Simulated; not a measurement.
# Y2C3: from a guess to a relaxed structure, part 3 of 3

Aim: relax a trial structure of Y2C3 and see where it ends.

DFT PBE, scalar-relativistic, plane waves, PAW.

### 6 Full relaxation

The end of the coarse run is made exact in the group found at a tolerance of 0.06 Å and reduced to its primitive cell.

Contents of input.yaml:

```yaml
crystal:
  lattice:
    - [-2.3782708398, 2.3782708398, 4.0645313916]
    - [2.3782708398, -2.3782708398, 4.0645313916]
    - [2.3782708398, 2.3782708398, -4.0645313916]
  atoms:
    - { symbol: "Y", position: [0.7072244116, 0.7072244116, 0.0] }
    - { symbol: "Y", position: [0.2927755884, 0.2927755884, 0.0] }
    - { symbol: C, position: [0.75, 0.25, 0.5] }
    - { symbol: C, position: [0.25, 0.75, 0.5] }
    - { symbol: C, position: [0.0, 0.0, 0.0] }
basis:
  ecutwfc: 420
kpoints:
  mp_grid: { grid: [12, 12, 12] }
hamiltonian:
  xc: pbe
scf:
  occupations: { method: gaussian, width: 0.1 }
output:
  forces: true
  stress: true
  eigenvalues: true
relax:
  adjacent_minimum: "off"
  f_tol: 0.01
  max_steps: 80
  cell: { stress_tol: 0.05 }
```

Launch:

```console
$ dft run input.yaml --threads 1 --pin off --max-ram 2560MiB --backend cpu --events-out ev --progress --plain --runs-dir out
```

Standard output:

```text
Warning: RAYON_NUM_THREADS=1 ignored (pool sized by the plan → 1); use --threads N
Engine: dft, aarch64-unknown-linux-gnu
Pseudopotentials: kind: paw
Pseudopotential: Y, paw, valence charge 11, recommended cutoff 420 eV (normal), Y.paw
Pseudopotential: C, paw, valence charge 4, recommended cutoff 420 eV (normal), C.paw
Functional definition: PBE
  parameter kappa = 0.804
  parameter beta = 0.06672455060314922
  exchange = pbe_x(kappa = kappa, mu = beta*pi^2/3)
  correlation = pbe_c(beta = beta)
Crystal: 5 atoms, lattice volume = 91.959 Å³
Basis set: ecut = 420 eV, 1789 PW (Γ), exchange–correlation on 72×72×72 points (8 copies of the dense FFT grid, shifted against one another)
Bands: 22, of which v1, the nominal top of the filled ones, is band 17 counted from 1 (16 counted from 0)
Symmetry: 16 space group operations
Space group: I4/mmm (ITA 139), of the structure as read, at distance tolerance 4.5e-5 Å
k-points: 163 of 1728
Non-local potential: Y, projectors of the file, l = 0: 3, l = 1: 2, l = 2: 2, l = 3: 1
Non-local potential: C, projectors of the file, l = 0: 2, l = 1: 2, l = 2: 1
PAW form: soft (Blöchl's): semilocal exchange-correlation on the pseudo side does not see the compensation charge
PAW one-centre angular grid: Y, 590 points (default); XC on 64 Gauss nodes
PAW one-centre angular grid: C, 110 points (default); XC on 64 Gauss nodes
Initial density: superposition of atomic densities (neutral atoms: chi_scale 0, normalization atom), corrected by the library's trained network
Initial wavefunctions: pseudopotential atomic-orbital guess
Functional: x = pbe(κ = 0.804, μ = 0.2195149727645171), c = pbe(β = 0.06672455060314922)
SCF iter   1: F=—  HF=-8442.471589 eV  |F-HF|=—  |Δ(HF+E_count)|=         —  Δρ=5.11e-3  dr2=1.91e-2  ethr=1.77e-3  ⟨swp⟩=4.9  Hψ=15322  notcnv=0
preconditioner: auto → Kerker (q_TF=auto, 2.311 Å⁻¹)  [metal: Δε(μ)=0.003 eV  Ē_g=12.431 eV  σ=0.100 eV  W_gap=0.02  n_scr=14 (ndim 8)  ℏωp=21.2 eV  f_vac=0.000  D(μ)=3.74/eV (n_scr^D=34)]
SCF iter   2: F=—  HF=-8442.466797 eV  |F-HF|=—  |Δ(HF+E_count)|=   4.79e-3  Δρ=2.65e-3  dr2=7.04e-3  ethr=5.62e-5  ⟨swp⟩=1.8  Hψ=5634  notcnv=0
SCF iter   3: F=—  HF=-8442.465869 eV  |F-HF|=—  |Δ(HF+E_count)|=   9.28e-4  Δρ=6.06e-4  dr2=6.40e-4  ethr=2.07e-5  ⟨swp⟩=2.0  Hψ=4979  notcnv=0
SCF iter   4: F=—  HF=-8442.465925 eV  |F-HF|=—  |Δ(HF+E_count)|=   5.58e-5  Δρ=2.60e-4  dr2=1.10e-4  ethr=1.88e-6  ⟨swp⟩=1.3  Hψ=3923  notcnv=0
SCF iter   5: F=—  HF=-8442.465961 eV  |F-HF|=—  |Δ(HF+E_count)|=   3.59e-5  Δρ=5.80e-5  dr2=3.76e-6  ethr=3.23e-7  ⟨swp⟩=2.8  Hψ=6053  notcnv=0
SCF iter   6: F=—  HF=-8442.465969 eV  |F-HF|=—  |Δ(HF+E_count)|=   7.95e-6  Δρ=1.36e-5  dr2=1.50e-7  ethr=1.10e-8  ⟨swp⟩=2.0  Hψ=4894  notcnv=0
SCF iter   7: F=-8442.465969 eV  HF=-8442.465969 eV  |F-HF|=4.25e-9  |Δ(HF+E_count)|=   1.44e-7  Δρ=3.39e-6  dr2=1.48e-8  ethr=2.94e-10  ⟨swp⟩=6.1  Hψ=13832  notcnv=0
SCF 1 converged in 7 iterations: F = -8442.465969 eV  dr2 = 1.48e-8
relax step   1: F+E_penalty+E_count = -8442.46596877 eV  Δ(F+E_penalty+E_count) = +0.000e0 eV  max|allowed force component| = 2.672e-2 eV/Å  Δτ_max = 0.0000 Å  P = +0.254 GPa  Ω = 91.959 Å³  (7 SCF iters, dr2 threshold 1.00e-7 eV, accepted)
Crystal: 5 atoms, lattice volume = 92.147 Å³
Initial density: handed on by an earlier stage of this run
Initial wavefunctions: those handed on with the density
iter 1 solved again at ethr=2.53e-6 eV; its pass at ethr=3.10e-3 eV (dr2=8.62e-4 eV) is discarded
SCF iter   1: F=—  HF=-8442.465657 eV  |F-HF|=—  |Δ(HF+E_count)|=         —  Δρ=8.41e-4  dr2=9.74e-4  ethr=2.53e-6  ⟨swp⟩=2.0  Hψ=19600  notcnv=0
preconditioner: auto → Kerker (q_TF=auto, 2.311 Å⁻¹)  [metal: Δε(μ)=0.001 eV  Ē_g=12.412 eV  σ=0.100 eV  W_gap=0.00  n_scr=14 (ndim 8)  ℏωp=21.2 eV  f_vac=0.000  D(μ)=3.76/eV (n_scr^D=34)]
SCF iter   2: F=—  HF=-8442.465486 eV  |F-HF|=—  |Δ(HF+E_count)|=   1.71e-4  Δρ=3.97e-4  dr2=2.35e-4  ethr=2.53e-6  ⟨swp⟩=2.4  Hψ=4668  notcnv=0
SCF iter   3: F=—  HF=-8442.465435 eV  |F-HF|=—  |Δ(HF+E_count)|=   5.11e-5  Δρ=8.66e-5  dr2=1.53e-5  ethr=6.90e-7  ⟨swp⟩=2.6  Hψ=5341  notcnv=0
SCF iter   4: F=—  HF=-8442.465431 eV  |F-HF|=—  |Δ(HF+E_count)|=   4.23e-6  Δρ=2.77e-5  dr2=1.24e-6  ethr=4.50e-8  ⟨swp⟩=2.7  Hψ=5619  notcnv=0
iter 5 did not close the SCF: its close was put off for the readings that it lacked (scf_convergence_deferred on its scf_iter line)
SCF iter   5: F=-8442.465431 eV  HF=-8442.465431 eV  |F-HF|=5.70e-8  |Δ(HF+E_count)|=   4.25e-8  Δρ=7.94e-6  dr2=8.02e-8  ethr=3.66e-9  ⟨swp⟩=2.5  Hψ=5961  notcnv=0
SCF iter   6: F=-8442.465431 eV  HF=-8442.465431 eV  |F-HF|=3.49e-9  |Δ(HF+E_count)|=   7.11e-8  Δρ=1.57e-6  dr2=2.67e-9  ethr=2.36e-10  ⟨swp⟩=2.0  Hψ=12875  notcnv=0
SCF 2 converged in 6 iterations: F = -8442.465431 eV  dr2 = 2.67e-9
relax step   2: F+E_penalty+E_count = -8442.46543076 eV  Δ(F+E_penalty+E_count) = +5.380e-4 eV  max|allowed force component| = 8.204e-2 eV/Å  Δτ_max = 0.0065 Å  P = -0.263 GPa  Ω = 92.147 Å³  energy of the carried Pulay correction = -1.696e-4 eV  (6 SCF iters, dr2 threshold 3.41e-7 eV, rejected (line search))
Crystal: 5 atoms, lattice volume = 92.123 Å³
iter 1 solved again at ethr=1.23e-6 eV; its pass at ethr=3.10e-3 eV (dr2=4.18e-4 eV) is discarded
SCF iter   1: F=—  HF=-8442.466186 eV  |F-HF|=—  |Δ(HF+E_count)|=         —  Δρ=6.25e-4  dr2=4.64e-4  ethr=1.23e-6  ⟨swp⟩=2.0  Hψ=19433  notcnv=0
preconditioner: auto → Kerker (q_TF=auto, 2.311 Å⁻¹)  [metal: Δε(μ)=0.004 eV  Ē_g=12.414 eV  σ=0.100 eV  W_gap=0.02  n_scr=14 (ndim 8)  ℏωp=21.2 eV  f_vac=0.000  D(μ)=3.80/eV (n_scr^D=34)]
SCF iter   2: F=—  HF=-8442.466103 eV  |F-HF|=—  |Δ(HF+E_count)|=   8.32e-5  Δρ=3.06e-4  dr2=1.14e-4  ethr=1.23e-6  ⟨swp⟩=2.4  Hψ=4772  notcnv=0
SCF iter   3: F=—  HF=-8442.466076 eV  |F-HF|=—  |Δ(HF+E_count)|=   2.63e-5  Δρ=6.15e-5  dr2=6.75e-6  ethr=3.34e-7  ⟨swp⟩=2.5  Hψ=5463  notcnv=0
SCF iter   4: F=—  HF=-8442.466080 eV  |F-HF|=—  |Δ(HF+E_count)|=   4.08e-6  Δρ=1.72e-5  dr2=4.16e-7  ethr=1.98e-8  ⟨swp⟩=2.4  Hψ=5455  notcnv=0
SCF iter   5: F=—  HF=-8442.466081 eV  |F-HF|=—  |Δ(HF+E_count)|=   5.32e-7  Δρ=5.62e-6  dr2=3.78e-8  ethr=1.22e-9  ⟨swp⟩=2.4  Hψ=5837  notcnv=0
SCF iter   6: F=—  HF=-8442.466081 eV  |F-HF|=—  |Δ(HF+E_count)|=   2.94e-8  Δρ=1.19e-6  dr2=1.38e-9  ethr=1.11e-10  ⟨swp⟩=2.0  Hψ=5973  notcnv=0
SCF iter   7: F=—  HF=-8442.466081 eV  |F-HF|=—  |Δ(HF+E_count)|=   2.41e-9  Δρ=2.75e-7  dr2=7.16e-11  ethr=4.05e-12  ⟨swp⟩=2.0  Hψ=6031  notcnv=0
SCF iter   8: F=-8442.466081 eV  HF=-8442.466081 eV  |F-HF|=9.09e-12  |Δ(HF+E_count)|=  1.64e-10  Δρ=7.42e-8  dr2=7.36e-12  ethr=1.00e-12  ⟨swp⟩=4.1  Hψ=12213  notcnv=0
SCF 3 converged in 8 iterations: F = -8442.466081 eV  dr2 = 7.36e-12
relax step   3: F+E_penalty+E_count = -8442.46608094 eV  Δ(F+E_penalty+E_count) = -1.122e-4 eV  max|allowed force component| = 5.474e-3 eV/Å  Δτ_max = 0.0009 Å  P = +0.038 GPa  Ω = 92.123 Å³  energy of the carried Pulay correction = -1.482e-4 eV  (8 SCF iters, accepted)
Crystal: 5 atoms, lattice volume = 92.184 Å³
iter 1 solved again at ethr=3.05e-7 eV; its pass at ethr=3.10e-3 eV (dr2=1.04e-4 eV) is discarded
SCF iter   1: F=—  HF=-8442.466048 eV  |F-HF|=—  |Δ(HF+E_count)|=         —  Δρ=2.15e-4  dr2=1.04e-4  ethr=3.05e-7  ⟨swp⟩=1.0  Hψ=16581  notcnv=0
preconditioner: auto → Kerker (q_TF=auto, 2.310 Å⁻¹)  [metal: Δε(μ)=0.003 eV  Ē_g=12.413 eV  σ=0.100 eV  W_gap=0.02  n_scr=14 (ndim 8)  ℏωp=21.2 eV  f_vac=0.000  D(μ)=3.81/eV (n_scr^D=34)]
SCF iter   2: F=—  HF=-8442.466039 eV  |F-HF|=—  |Δ(HF+E_count)|=   8.43e-6  Δρ=1.04e-4  dr2=2.47e-5  ethr=3.05e-7  ⟨swp⟩=1.0  Hψ=3586  notcnv=0
SCF iter   3: F=—  HF=-8442.466042 eV  |F-HF|=—  |Δ(HF+E_count)|=   2.94e-6  Δρ=1.04e-5  dr2=1.66e-7  ethr=7.25e-8  ⟨swp⟩=1.1  Hψ=3616  notcnv=0
SCF iter   4: F=—  HF=-8442.466044 eV  |F-HF|=—  |Δ(HF+E_count)|=   1.63e-6  Δρ=3.97e-6  dr2=2.55e-8  ethr=4.89e-10  ⟨swp⟩=2.0  Hψ=4942  notcnv=0
iter 5 did not close the SCF: its close was put off for the readings that it lacked (scf_convergence_deferred on its scf_iter line)
SCF iter   5: F=-8442.466044 eV  HF=-8442.466044 eV  |F-HF|=4.15e-10  |Δ(HF+E_count)|=   6.06e-9  Δρ=1.21e-6  dr2=2.34e-9  ethr=7.49e-11  ⟨swp⟩=2.6  Hψ=5686  notcnv=0
SCF iter   6: F=-8442.466044 eV  HF=-8442.466044 eV  |F-HF|=5.64e-11  |Δ(HF+E_count)|=   1.04e-9  Δρ=3.45e-7  dr2=8.65e-11  ethr=6.88e-12  ⟨swp⟩=2.0  Hψ=11838  notcnv=0
SCF 4 converged in 6 iterations: F = -8442.466044 eV  dr2 = 8.65e-11
relax step   4: F+E_penalty+E_count = -8442.46604407 eV  Δ(F+E_penalty+E_count) = +3.687e-5 eV  max|allowed force component| = 6.281e-3 eV/Å  Δτ_max = 0.0005 Å  P = -0.005 GPa  Ω = 92.184 Å³  energy of the carried Pulay correction = -2.031e-4 eV  (6 SCF iters, dr2 threshold 1.31e-8 eV, accepted)
Initial wavefunctions: pseudopotential atomic-orbital guess (no wavefunctions were taken with the density)
iter 1 solved again at ethr=5.62e-7 eV; its pass at ethr=3.10e-3 eV (dr2=1.91e-4 eV) is discarded
SCF iter   1: F=—  HF=-8442.466249 eV  |F-HF|=—  |Δ(HF+E_count)|=         —  Δρ=7.66e-6  dr2=1.13e-8  ethr=5.62e-7  ⟨swp⟩=3.0  Hψ=24251  notcnv=0
eigensolver tolerance schedule: the retry pair's looser diagonalisation over-reported the residual by 16855.24 of it (diagonalisation noise at an unbounded share of the residual, at the tolerance the schedule requests for it); recorded, not acted on — ethr = c·dr2/N_el stays at c = 1.0e-1
preconditioner: auto → Kerker (q_TF=auto, 2.310 Å⁻¹)  [metal: Δε(μ)=0.003 eV  Ē_g=12.413 eV  σ=0.100 eV  W_gap=0.01  n_scr=14 (ndim 8)  ℏωp=21.2 eV  f_vac=0.000  D(μ)=3.81/eV (n_scr^D=34)]
SCF iter   2: F=—  HF=-8442.466255 eV  |F-HF|=—  |Δ(HF+E_count)|=   5.63e-6  Δρ=3.92e-6  dr2=1.73e-9  ethr=3.34e-11  ⟨swp⟩=2.8  Hψ=7621  notcnv=0
SCF iter   3: F=—  HF=-8442.466255 eV  |F-HF|=—  |Δ(HF+E_count)|=   1.75e-8  Δρ=1.11e-6  dr2=1.54e-10  ethr=5.09e-12  ⟨swp⟩=2.0  Hψ=5043  notcnv=0
iter 4 did not close the SCF: its close was put off for the readings that it lacked (scf_convergence_deferred on its scf_iter line)
SCF iter   4: F=-8442.466255 eV  HF=-8442.466255 eV  |F-HF|=1.82e-12  |Δ(HF+E_count)|=   1.30e-9  Δρ=5.29e-8  dr2=2.26e-12  ethr=1.00e-12  ⟨swp⟩=2.0  Hψ=5029  notcnv=0
iter 5 did not close the SCF: its close was put off for the readings that it lacked (scf_convergence_deferred on its scf_iter line)
SCF iter   5: F=-8442.466255 eV  HF=-8442.466255 eV  |F-HF|=0.00e0  |Δ(HF+E_count)|=  1.82e-12  Δρ=1.21e-8  dr2=2.16e-13  ethr=1.00e-12  ⟨swp⟩=1.0  Hψ=3586  notcnv=0
iter 6 did not close the SCF: its close was put off for the readings that it lacked (scf_convergence_deferred on its scf_iter line)
SCF iter   6: F=-8442.466255 eV  HF=-8442.466255 eV  |F-HF|=1.82e-12  |Δ(HF+E_count)|=  1.82e-12  Δρ=3.97e-9  dr2=2.56e-14  ethr=1.00e-12  ⟨swp⟩=1.0  Hψ=3586  notcnv=0
iter 7 did not close the SCF: its close was put off for the readings that it lacked (scf_convergence_deferred on its scf_iter line)
SCF iter   7: F=-8442.466255 eV  HF=-8442.466255 eV  |F-HF|=1.82e-12  |Δ(HF+E_count)|=  3.64e-12  Δρ=1.58e-9  dr2=3.13e-15  ethr=1.00e-12  ⟨swp⟩=1.0  Hψ=3586  notcnv=0
SCF iter   8: F=-8442.466255 eV  HF=-8442.466255 eV  |F-HF|=1.82e-12  |Δ(HF+E_count)|=  3.64e-12  Δρ=4.69e-10  dr2=3.04e-16  ethr=1.00e-12  ⟨swp⟩=1.0  Hψ=7824  notcnv=0
SCF 5 converged in 8 iterations: F = -8442.466255 eV  dr2 = 3.04e-16
relax step   5: F+E_penalty+E_count = -8442.46625478 eV  Δ(F+E_penalty+E_count) = -2.107e-4 eV  max|allowed force component| = 6.283e-3 eV/Å  Δτ_max = 0.0000 Å  P = -0.002 GPa  Ω = 92.184 Å³  stress off target by 3.38e-2 GPa  SCF on the basis re-selected at this cell (its energy is not comparable with the rows above)  (8 SCF iters)
basis re-selected at this cell: Δ(F+E_penalty+E_count) = -2.107e-4 eV, ΔP = +0.003 GPa vs the last step (what re-selecting the basis moved, of the pressure what is left beyond the Pulay correction that the steps carried, after the strain that the cell walked since its last selection, with what the two solves' SCF thresholds leave and, on support functions, any second-order correction that the steps lacked; it is no measure of the basis error at this ecutwfc). This SCF's stress stands 3.38e-2 GPa from its target on what of the cell is left free (relax.cell.stress_tol is 5.00e-2 GPa) and its largest allowed force component is 6.28e-3 eV/Å (relax.f_tol is 1.00e-2 eV/Å): within both
SCF converged after 8 iterations
Free energy (F): -8442.466255 eV
Harris-Foulkes:  -8442.466255 eV  (|F-HF|=1.82e-12)
Internal energy: -8442.447218 eV  (E = F + TS)
E sigma→0 (E₀):  -8442.456737 eV
Entropy (-TS):   -0.019036 eV (-3.807 meV/atom)
Fermi energy:    7.194373 eV
--- Per-component energies (eV) ---
  E_band       = -231.334792
  E_kinetic    = 856.682696
  E_local      = -1630.039731  (includes V_loc(G=0)·N_el)
  E_nonlocal   = 184.054736
  E_hartree    = 525.069209
  E_xc         = -486.081696
  E_vxc        = -570.269993  (∫ρ·V_xc dr)
  E_paw        = -5944.844840  (= ΣΔE_a)
  E_vpaw       = -121.900934  (= ΣTr[D̂ρ^β])
  E_aug_tail   = 0.000016  (compensation charges beyond the density's cutoff)
  E_ewald      = -1947.287608
  E_smearing   = -0.019036  (= −TS)
  E_closure    = 0.000000  (closes the sum)
  Σ components = -8442.466255   (vs F -8442.466255, Δ=0.00e0)
--- Forces (eV/Å), atoms counted from 1 ---
  atom   1  Y      0.00000000    -0.00000000     0.00628273
  atom   2  Y      0.00000000     0.00000000    -0.00628273
  atom   3  C      0.00000000     0.00000000     0.00000000
  atom   4  C      0.00000000    -0.00000000     0.00000000
  atom   5  C     -0.00000000     0.00000000    -0.00000000
  max |Σ_I F_I| component: 8.67e-19 eV/Å
--- Stress (GPa, compression-positive) ---
        0.014013      -0.000000       0.000000
       -0.000000       0.014013       0.000000
        0.000000       0.000000      -0.033812
  P = ⅓ Tr σ = -0.0019 GPa (-0.019 kbar)
--- Band table (eV; the first three rows and the last of 163) ---
  k-point 0: bands = ["-33.5145", "-33.4042", "-13.8711", "-13.7726", "-13.7726", "-13.6218", "-13.3770", "-13.3770", "-2.4799", "-1.3536", "-0.4510", "5.7958", "6.2154", "6.2154", "6.9662", "7.1315", "7.1315", "8.7285", "8.8036", "8.8106", "8.8106", "9.5185"]
  k-point 1: bands = ["-33.5117", "-33.4070", "-13.8757", "-13.7838", "-13.7479", "-13.6121", "-13.4168", "-13.3718", "-2.3895", "-1.2823", "-0.4514", "5.8168", "5.8395", "6.2194", "6.8946", "7.0813", "7.4125", "8.2228", "8.5319", "8.7363", "9.3819", "9.5785"]
  k-point 2: bands = ["-33.5039", "-33.4145", "-13.8884", "-13.8140", "-13.6903", "-13.5746", "-13.5235", "-13.3577", "-2.1369", "-1.0817", "-0.4496", "5.3377", "5.8805", "6.1847", "6.3509", "6.9349", "7.6201", "7.8865", "8.1121", "8.6375", "9.6637", "10.1583"]
  k-point 162: bands = ["-33.4877", "-33.4308", "-13.9431", "-13.8081", "-13.8081", "-13.5746", "-13.3456", "-13.3456", "-1.8038", "-1.4932", "-1.0234", "6.0688", "6.0688", "6.4435", "6.7593", "7.9526", "8.2794", "8.2794", "8.8790", "8.8790", "9.1242", "9.7425"]
--- Relaxed structure (4 steps of the walk, 3 accepted, 1 SCFs on fresh bases) ---
  F+E_penalty+E_count = -8442.46625478 eV   max|allowed force component| = 6.283e-3 eV/Å   (the final SCF, on the basis selected at the relaxed cell)
  cell:  # Å, volume = 92.1845 Å³
    - [-2.381216448233753, 2.381216448233753, 4.064433604612761]
    - [2.381216448233753, -2.381216448233753, 4.064433604612761]
    - [2.381216448233753, 2.381216448233753, -4.064433604612761]
  atoms:
    - { symbol: Y, position: [0.707168994481991, 0.707168994481991, -2.5276329158086965e-37] }
    - { symbol: Y, position: [0.292831005518009, 0.292831005518009, -2.9160638114674844e-37] }
    - { symbol: C, position: [0.75, 0.25, 0.5] }
    - { symbol: C, position: [0.25, 0.75, 0.5] }
    - { symbol: C, position: [5.334943037842837e-21, 5.3349430378428364e-21, -8.36789444935334e-37] }
```

Wall time 76 s (1 thread of Arm Neoverse V2, shared host); peak memory 0.55 GiB.

Relaxation path:

```csv
step,E - E(step 1) (eV/cell),largest force component (eV/Å),pressure (GPa),volume (Å³)
1,0.0000,0.0267,0.25,91.96
2,0.0005,0.0820,-0.26,92.15
3,-0.0001,0.0055,0.04,92.12
4,-0.0001,0.0063,-0.01,92.18
5,-0.0003,0.0063,0.00,92.18
```

Step 1 is the start. Step 5 repeats the geometry before it on a plane-wave basis chosen anew for that cell, so its energy need not be comparable with the rows above. Step 2 was tried and not accepted.

Lengths and angles in the start's conventional setting:

|  | before | after | change |
| --- | --- | --- | --- |
| a (Å) | 4.757 | 4.762 | +0.1 % |
| b (Å) | 4.757 | 4.762 | +0.1 % |
| c (Å) | 8.129 | 8.129 | 0.0 % |
| volume (Å³/atom) | 18.39 | 18.44 | +0.2 % |
| shortest distance (Å) | 2.380 | 2.380 | 0.0 % |
| space group (0.01 Å) | I4/mmm | I4/mmm | same |

Forces and stress were held to the start's 16 operations: a distortion of lower symmetry was not tested.

### 7 Changing settings: occupations.method cold, occupations.width 0.3, mixing.algorithm broyden, mixing.beta 0.1, mixing.ndim 8

Changes to input.yaml since step 6:

```diff
@@ -18,7 +18,8 @@
 scf:
-  occupations: { method: gaussian, width: 0.1 }
+  occupations: { method: cold, width: 0.3 }
+  mixing: { algorithm: broyden, beta: 0.1, ndim: 8 }
 output:
   forces: true
+  eigenvalues: true
   stress: true
-  eigenvalues: true
 relax:
```

Launch:

```console
$ dft run input.yaml --threads 1 --pin off --max-ram 2560MiB --backend cpu --events-out ev --progress --plain --runs-dir out
```

Standard output (excerpt; [...] marks lines left out):

```text
Warning: RAYON_NUM_THREADS=1 ignored (pool sized by the plan → 1); use --threads N
[...]
[... 4 set-up lines as earlier in the session ...]
[...]
Crystal: 5 atoms, lattice volume = 91.959 Å³
[...]
    - [2.381268461237806, -2.381268461237806, 4.0639773897135205]
    - [2.381268461237806, 2.381268461237806, -4.0639773897135205]
  atoms:
    - { symbol: Y, position: [0.7075038225862158, 0.7075038225862158, -4.4432425083656904e-36] }
    - { symbol: Y, position: [0.29249617741378414, 0.29249617741378414, 7.366746925843247e-36] }
    - { symbol: C, position: [0.75, 0.25, 0.5] }
    - { symbol: C, position: [0.25, 0.75, 0.5] }
    - { symbol: C, position: [-1.1915774939224993e-35, -1.1472914134344864e-35, -9.173545243945541e-36] }
```

Run time: 74 s. Hardware: 1 thread of Arm Neoverse V2, shared host; peak memory 0.54 GiB.

```csv
run,ending,energy change,pressure (GPa),gap (eV),force (eV/Å),cycles,time
step 6,converged,0,0.0,0.00,0.01,-,76 s
variant,converged,+0.7 meV/atom (σ→0),0.0,0.00,0.01,39,74 s
```

Changing the smearing and mixing moves the energy by +0.7 meV/atom (σ→0 values).

### 8 Results

This closing draws on all 3 parts. Changes of volume or cell count from the first structure of part 1.

| quantity | value |
| --- | --- |
| symmetry at the end (tolerance 0.05 Å) | space group I4/mmm (No. 139) |
| conventional cell | a = 4.762 Å, b = 4.762 Å, c = 8.129 Å, α = 90.00°, β = 90.00°, γ = 90.00° |
| volume | 18.44 Å³/atom |
| energy over the elements | +1.54 eV/atom |
| gap on the mesh | none (metal) |

In words: The space group I4/mmm (No. 139) is kept, and the volume per atom shrinks by 4.9 % from the first guess. With a positive formation energy it can't be a ground state. No finished test with a distortion of lower symmetry is shown, so the end may be a saddle point. Other magnetic orders were not searched.
